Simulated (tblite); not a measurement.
# C3H12O2Si3: the cost of one run

Computed with tblite 0.8.0 and PySCF 2.14.0, with density-fitted response routines of our own, on a single molecule in the gas phase. Atoms are numbered from 0 throughout.

## (1) Starting geometry

20 atoms, charge 0, multiplicity 1; geometry from: force field or distance geometry start.

Bonds of the start (Å): Si0–O1 1.67, O1–C2 1.37, C2–C3 1.34, C3–C4 1.51, C4–Si5 1.89, Si5–O6 1.66, O6–Si7 1.65, Si0–H8 1.49, Si0–H9 1.47, Si0–H10 1.49, C2–H11 1.09, C3–H12 1.08, C4–H13 1.09, C4–H14 1.09, Si5–H15 1.47, Si5–H16 1.48, Si7–H17 1.47, Si7–H18 1.48, Si7–H19 1.48.

## (2) Relaxing the molecule with GFN2-xTB

Job settings and geometry (Å):

```
{"job": {"kind": "relax", "xc": "GFN2-xTB", "basis": "xTB"}, "charge": 0, "multiplicity": 1}
Si     3.472300     1.151300     0.561200
O      2.448800    -0.023200    -0.041100
C      1.292100    -0.341900     0.612900
C      0.451400    -1.258600     0.111200
C     -0.848100    -1.661300     0.776800
Si    -2.394300    -1.293300    -0.242600
O     -2.691000     0.326000    -0.449600
Si    -1.962100     1.669400    -1.082500
H      3.879000     0.811900     1.950100
H      4.665600     1.264800    -0.291400
H      2.749600     2.456100     0.582300
H      1.067700     0.207500     1.521900
H      0.728800    -1.784700    -0.785000
H     -0.946500    -1.171700     1.742900
H     -0.815500    -2.728800     0.968200
H     -2.281600    -1.933700    -1.561600
H     -3.559200    -1.893100     0.445800
H     -0.853900     2.083500    -0.206000
H     -1.454400     1.363900    -2.437900
H     -2.953800     2.766500    -1.163700
```

Run with:

```sh
> OMP_NUM_THREADS=1 python probes_run.py task.json out
```

One launch serves the whole session: the jobs run in the order shown.

Q: Estimate the wall time and peak memory of this first job on 1 thread of Intel Xeon at 2.50GHz, shared host.

About 6.9 s, with a peak of 0.18 GiB.
